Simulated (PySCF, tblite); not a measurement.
# C₆H₈GeN₂: geometry, infrared bands and NMR shifts

Aim: predict the infrared bands and NMR shifts of C₆H₈GeN₂ (`[NH2][GeH2][C]#Cc1cc[nH]c1`).

Computed with tblite 0.8.0 and PySCF 2.14.0, with density-fitted response routines of our own, on a single molecule in the gas phase. Atoms are numbered from 0 throughout.

**1. The starting structure**

17 atoms, charge 0, multiplicity 1; geometry from: force field or distance geometry start.

Bonds of the start (Å): N0–Ge1 1.87, Ge1–C2 1.88, C2–C3 1.22, C3–C4 1.44, C4–C5 1.38, C5–C6 1.38, C6–N7 1.34, N7–C8 1.35, C8–C4 1.38, N0–H9 1.05, N0–H10 1.05, Ge1–H11 1.56, Ge1–H12 1.53, C5–H13 1.09, C6–H14 1.09, N7–H15 1.05, C8–H16 1.08.

**2. Geometry optimisation with GFN2-xTB**

What the job is given:

```
{"job": {"kind": "relax", "xc": "GFN2-xTB", "basis": "xTB"}, "charge": 0, "multiplicity": 1}
N      4.108200     0.819400     0.753500
Ge     3.231100    -0.616400    -0.059700
C      1.380400    -0.300300    -0.088600
C      0.183700    -0.081500    -0.126600
C     -1.231300     0.157600    -0.141400
C     -1.876900     1.280400     0.329900
C     -3.215600     1.081400     0.084300
N     -3.398100    -0.106400    -0.511700
C     -2.189100    -0.682800    -0.663200
H      3.673000     0.933600     1.707400
H      3.836200     1.670300     0.204300
H      3.513100    -1.912900     0.765500
H      3.756400    -0.794400    -1.487500
H     -1.414700     2.142500     0.801700
H     -4.017500     1.773400     0.340800
H     -4.321800    -0.515300    -0.801200
H     -2.024200    -1.643300    -1.117400
```

On the command line:

```console
$ OMP_NUM_THREADS=1 python probes_run.py task.json out
```

This one command runs all jobs of the session in turn.

The program printed:

```text
step      E/eV     max force
  0    -669.63487    2.250
  1    -669.78306    1.486
  2    -669.82563    1.130
  3    -669.84561    1.216
  4    -669.87337    0.415
  5    -669.88414    0.352
  6    -669.89215    0.236
  7    -669.89771    0.181
  8    -669.90131    0.183
  9    -669.90540    0.222
 10    -669.90866    0.168
 11    -669.91073    0.115
 12    -669.91253    0.153
 13    -669.91473    0.137
 14    -669.91665    0.122
 15    -669.91772    0.066
 16    -669.91821    0.062
 17    -669.91865    0.072
 18    -669.91923    0.084
 19    -669.91984    0.070
 20    -669.92034    0.062
 21    -669.92072    0.059
 22    -669.92112    0.057
 23    -669.92156    0.061
 24    -669.92203    0.070
 25    -669.92255    0.082
 26    -669.92318    0.078
 27    -669.92387    0.067
 28    -669.92444    0.048
 29    -669.92481    0.048
 30    -669.92509    0.046
 31    -669.92534    0.045
 32    -669.92555    0.045
 33    -669.92571    0.033
 34    -669.92585    0.034
 35    -669.92601    0.035
 36    -669.92616    0.032
 37    -669.92626    0.027
 38    -669.92630    0.015
 39    -669.92632    0.011
 40    -669.92634    0.010
```

Step by step: (not every step is listed)

```
step  energy from step 0 (eV)  largest force (eV/Å)
   0                   0.0000                2.2500
   1                  -0.1482                1.4859
   2                  -0.1908                1.1303
   3                  -0.2107                1.2157
   4                  -0.2385                0.4153
   5                  -0.2493                0.3520
   6                  -0.2573                0.2359
   7                  -0.2628                0.1812
   8                  -0.2664                0.1834
  10                  -0.2738                0.1677
  12                  -0.2777                0.1530
  14                  -0.2818                0.1224
  16                  -0.2833                0.0621
  18                  -0.2844                0.0836
  20                  -0.2855                0.0617
  22                  -0.2862                0.0573
  24                  -0.2872                0.0699
  26                  -0.2883                0.0782
  28                  -0.2896                0.0484
  30                  -0.2902                0.0458
  32                  -0.2907                0.0450
  34                  -0.2910                0.0340
  35                  -0.2911                0.0348
  36                  -0.2913                0.0318
  37                  -0.2914                0.0270
  38                  -0.2914                0.0146
  39                  -0.2915                0.0110
  40                  -0.2915                0.0095
```

Close pairs (by a distance rule), those that changed most:

```
   bond  before (Å)  after (Å)  change (Å)
Ge1–H11       1.562      1.498      -0.065
 N0–Ge1       1.869      1.813      -0.056
 N7–H15       1.051      1.006      -0.045
  N0–H9       1.055      1.011      -0.044
  C4–C5       1.378      1.421      +0.042
 N0–H10       1.049      1.011      -0.038
Ge1–H12       1.532      1.498      -0.034
  C3–C4       1.435      1.406      -0.029
```

The end geometry stands in the next job.

**3. Vibrational analysis with GFN2-xTB**

What the job is given:

```
{"job": {"kind": "ir", "xc": "GFN2-xTB", "basis": "xTB"}, "charge": 0, "multiplicity": 1}
N      4.081857     0.792407     0.738996
Ge     3.211328    -0.594561    -0.039541
C      1.326503    -0.366930    -0.132460
C      0.135458    -0.149273    -0.153122
C     -1.246828     0.105276    -0.176829
C     -1.892172     1.268482     0.322132
C     -3.229211     1.109861     0.101849
N     -3.425955    -0.091684    -0.505974
C     -2.234237    -0.713078    -0.682128
H      3.866897     0.958646     1.712829
H      4.025885     1.677842     0.254179
H      3.531301    -1.802816     0.785592
H      3.772080    -0.714648    -1.422962
H     -1.406550     2.105194     0.782718
H     -4.049894     1.760276     0.331577
H     -4.319282    -0.462900    -0.782632
H     -2.154177    -1.676785    -1.144134
```

The program printed:

```text
mode    cm-1     km/mol
  1      -7.5      2.70
  2      52.8      0.93
  3      71.9      0.39
  4     122.2      4.28
  5     171.0     17.09
  6     209.8     28.23
  7     266.2     21.05
  8     278.7     16.33
  9     408.7      0.18
 10     442.0     76.52
 11     469.2      1.22
 12     532.3     31.04
 13     553.6    259.65
 14     610.8     48.37
 15     619.7      0.09
 16     628.5     21.08
 17     649.5    108.79
 18     693.7     51.96
 19     731.7    366.12
 20     746.8      3.70
 21     775.7     14.34
 22     809.7    208.24
 23     815.9     88.95
 24     822.1      7.08
 25     846.8      0.37
 26     977.3     15.04
 27    1072.7      5.98
 28    1089.6      9.58
 29    1135.9      1.51
 30    1191.0     13.32
 31    1304.6     57.98
 32    1371.8      1.85
 33    1423.9     15.88
 34    1483.2     42.49
 35    1506.3     25.11
 36    1559.8     20.78
 37    1987.3    356.45
 38    2030.4    526.36
 39    2262.2    174.82
 40    3160.5     18.97
 41    3169.3     16.95
 42    3179.4     25.09
 43    3416.4      5.62
 44    3439.8      4.16
 45    3479.8     12.50
```

The strongest bands and the atoms that carry them (share of the mass-weighted mode):

```
cm⁻¹  km/mol                                 atoms
 554   259.6            N0 52 %, H10 21 %, H9 21 %
 650   108.8  N0 33 %, H10 17 %, H9 17 %, Ge1 16 %
 732   366.1           H11 38 %, H12 38 %, N0 10 %
 810   208.2                    H11 48 %, H12 48 %
 816    89.0            H10 33 %, H9 33 %, N0 13 %
1987   356.4                    H11 51 %, H12 48 %
2030   526.4                    H12 50 %, H11 48 %
2262   174.8                      C3 55 %, C2 44 %
```

**4. Shielding tensors: PBE0/pcSseg-1**

The job, as its differences from that of step 3:

```diff
@@ -1,2 +1,2 @@
-{"job": {"kind": "ir", "xc": "GFN2-xTB", "basis": "xTB"}, "charge": 0, "multiplicity": 1}
+{"job": {"kind": "nmr", "xc": "PBE0", "basis": "pcSseg-1"}, "charge": 0, "multiplicity": 1}
 N      4.081857     0.792407     0.738996
```

With the program's defaults for keys left out, this is: GIAO PBE0/pcSseg-1 NMR shielding, non-relativistic, gas phase.

The program printed:

```text
coarse grid: 68512 points
cycle   1  E = -2418.8539480100  dE =  9.875e-01  |g| = 1.023e+00  |ddm| = 4.419e+00
cycle   2  E = -2418.7810333815  dE =  7.291e-02  |g| = 1.146e+00  |ddm| = 1.854e+00
cycle   3  E = -2418.9697712437  dE = -1.887e-01  |g| = 1.892e-01  |ddm| = 1.177e+00
cycle   4  E = -2418.9763764495  dE = -6.605e-03  |g| = 9.037e-02  |ddm| = 2.310e-01
cycle   5  E = -2418.9779444002  dE = -1.568e-03  |g| = 2.971e-02  |ddm| = 9.191e-02
cycle   6  E = -2418.9781512241  dE = -2.068e-04  |g| = 7.646e-03  |ddm| = 3.079e-02
cycle   7  E = -2418.9781634520  dE = -1.223e-05  |g| = 3.086e-03  |ddm| = 8.958e-03
cycle   8  E = -2418.9781657045  dE = -2.252e-06  |g| = 5.977e-04  |ddm| = 3.058e-03
final grid: 145248 points
cycle   9  E = -2418.9781547757  dE =  5.498e-08  |g| = 8.379e-04  |ddm| = 2.719e-03
cycle  10  E = -2418.9781545047  dE =  2.711e-07  |g| = 1.361e-03  |ddm| = 1.849e-03
cycle  11  E = -2418.9781549168  dE = -4.121e-07  |g| = 1.881e-04  |ddm| = 1.198e-03
cycle  12  E = -2418.9781549247  dE = -7.899e-09  |g| = 3.271e-05  |ddm| = 1.693e-04
cycle  13  E = -2418.9781549249  dE = -2.278e-10  |g| = 1.040e-05  |ddm| = 3.694e-05
converged SCF energy = -2418.9781549249

GIAO shielding tensors (ppm)
atom      isotropic    diamagn.    paramagn.     s11        s22        s33       span
  0 N      261.986     322.115     -60.129    239.487    261.378    285.093     45.607
  1 Ge    1455.270    2754.973   -1299.703   1345.349   1438.969   1581.492    236.144
  2 C       90.253     275.676    -185.423      1.493     39.703    229.563    228.071
  3 C       78.263     245.908    -167.645    -20.447    -16.884    272.120    292.567
  4 C       76.121     257.578    -181.458     10.237     61.577    156.547    146.310
  5 C       67.040     246.358    -179.318    -12.671     56.809    156.982    169.653
  6 C       66.807     255.141    -188.334     -6.027     64.789    141.660    147.687
  7 N       97.269     332.765    -235.496      9.439     99.857    182.511    173.073
  8 C       60.210     252.000    -191.790    -15.843     57.665    138.807    154.650
  9 H       31.592      32.688      -1.097     23.947     27.238     43.591     19.644
 10 H       31.592      32.496      -0.904     23.947     27.234     43.594     19.646
 11 H       26.991      28.387      -1.395     19.927     22.515     38.531     18.604
 12 H       26.993      28.301      -1.307     19.929     22.515     38.536     18.607
 13 H       25.085      32.382      -7.297     22.438     25.391     27.427      4.989
 14 H       25.135      29.543      -4.408     21.825     25.574     28.007      6.183
 15 H       24.094      29.245      -5.151     18.051     23.534     30.697     12.647
 16 H       24.790      33.576      -8.786     21.441     25.594     27.335      5.894
```

Run time: 41 s. Hardware: 1 thread of Intel Xeon 6975P-C, shared host; peak memory 1.1 GiB.

Shifts follow as δ = σ(reference) − σ, with reference shieldings (ppm) from runs at the same level and on the same kind of geometry: ¹H TMS 31.72, ¹³C TMS 186.9, ¹⁵N NH3 267.7, ⁷³Ge GeMe4 1331. The references are single molecules in the gas phase, so shifts against H2O, NH3, PH3, H3PO4 or CFCl3 are not on the usual liquid scales and can be off by tens of ppm. Atoms listed in one row are averaged.

```
   atoms                                         environment  σ (ppm)  δ (ppm)
      C8                 aromatic CH next to a ring nitrogen     60.2    126.7
      C6                 aromatic CH next to a ring nitrogen     66.8    120.1
      C5                                         aromatic CH     67.0    119.9
      C4                         substituted aromatic carbon     76.1    110.8
      C3                                       alkyne carbon     78.3    108.7
      C2                                       alkyne carbon     90.3     96.7
     H15            hydrogen on a pyrrole-type ring nitrogen    24.09     7.62
     H16  hydrogen on an aromatic CH next to a ring nitrogen    24.79     6.93
     H13                          hydrogen on an aromatic CH    25.09     6.63
     H14  hydrogen on an aromatic CH next to a ring nitrogen    25.14     6.58
H11, H12              hydrogen on a germanium bonded to C, N    26.99     4.72
 H9, H10                 hydrogen on a nitrogen bonded to Ge    31.59     0.13
      N7                          pyrrole-type ring nitrogen     97.3    170.5
      N0                          nitrogen bonded to Ge, 2 H    262.0      5.7
     Ge1                       germanium bonded to C, N, 2 H     1455     -124
```

The run also stored atomic charges by several schemes (e):

```
atoms  Mulliken    IAO  Hirshfeld  ESP fit
   N0     -0.66  -0.80      -0.33    -1.06
  Ge1      0.67   0.80       0.39     0.82
   C2     -0.46  -0.38      -0.19    -0.47
   C3      0.37  -0.01      -0.05     0.02
   C4     -0.46  -0.08      -0.04     0.15
   C5     -0.15  -0.21      -0.09    -0.25
   C6      0.15  -0.11      -0.03    -0.26
   N7     -0.40  -0.21      -0.06    -0.09
   C8      0.17  -0.10      -0.02    -0.31
```

Mayer bond orders: N0–Ge1 0.99, Ge1–C2 0.82, C2–C3 2.43, C3–C4 0.91, C4–C5 1.35, C5–C6 1.55, C6–N7 1.14, N7–C8 1.19, C8–C4 1.50.

Ring of atoms C4, C5, C6, N7, C8: NICS(0) -14.4, NICS(1) -11.0, NICS(1)zz -28.8 ppm (means of both faces).

Orbitals, density, ELF and potential are computed afterwards from the orbital file.

Frontier orbitals at PBE0/pcSseg-1, with the share of their density that lies nearest to each atom:

```
orbital  energy (eV)                                                 lies on
   HOMO        -6.18  C2, C8 about 22 % each; C4, C6 about 16 % each; C3 9 %
   LUMO        -0.01                C2, C8 about 21 % each; C3 15 %; C4 11 %
```

ELF in a plane through or near 13 of the atoms.

Ten even steps from '0' (0.00) to '9' (1.00):
```
0000000000000000000000000000
0000000000000000000000000000
0000000000000000000000000000
0000000000000001640000000000
0000000000000049992004710000
0000001000000049994029980000
0013355320000007995479994000
0037755640023102634629982000
0058921740256512816286620000
0038988423668676271586100000
0004542436628268952546640000
0000021675518566782839997000
0000021434868751457658997000
0000023222566620289503881000
0000001110123200799800000000
0000000000000000799910000000
0000000000000000167300000000
0000000000000000000000000000
0000000000000000000000000000
0000000000000000000000000000
```
The map spans 13.9 Å across and 9.5 Å up, centred on the molecule. Atoms in the plane (x, y in Å): N0 (-4.1, 0.9), Ge1 (-3.2, -0.7), C2 (-1.3, -0.6), C3 (-0.1, -0.4), C4 (1.3, -0.2), C5 (1.9, 1.1), C6 (3.2, 0.9), N7 (3.4, -0.5), C8 (2.2, -1.1), H13 (1.4, 2.1), H14 (4.1, 1.6), H15 (4.3, -0.9), H16 (2.2, -2.2).

On the surface of density 0.002 e/bohr³ the electrostatic potential runs from -1.53 V near N0 to 2.40 V near H15.

**5. Results**

| quantity | value |
| --- | --- |
| strongest single infrared mode (GFN2-xTB) | 2030 cm⁻¹, 526 km/mol |
| zero-point energy (GFN2-xTB) | 75.2 kcal/mol |
| ¹³C shifts against TMS (PBE0/pcSseg-1) | 126.7, 120.1, 119.9, 110.8, 108.7, 96.7 ppm |
| ¹H shifts against TMS (PBE0/pcSseg-1, means over atoms taken as alike) | 7.62, 6.93, 6.63, 6.58, 4.72, 0.13 ppm |
| ¹⁵N shifts against NH3 (PBE0/pcSseg-1) | 170.5, 5.7 ppm |
| ⁷³Ge shifts against GeMe4 (PBE0/pcSseg-1) | -124 ppm |
| surface potential, least and greatest | -1.53 V and 2.40 V |

Relaxing lowered the energy by 0.291 eV in 40 steps; the close pair that moved most is Ge1–H11, from 1.562 to 1.498 Å. The lowest mode is slightly imaginary (8i cm⁻¹), a soft motion within the noise of the Hessian, so the minimum is not strictly shown. The strongest single mode, at 2030 cm⁻¹, moves mainly H12 and H11. GFN2-xTB is a fitted tight-binding method: band positions and strengths are rough. Its intensities can rank the bands wrongly. At PBE0/pcSseg-1: Shielding is most anisotropic at C3 (span 293 ppm, paramagnetic term -168 ppm). NICS(1)zz of -29 ppm above the planar ring from C4 marks a diatropic (aromatic) ring current. Spin-orbit coupling is left out, which matters for shieldings and couplings at and beside the heavy atoms.
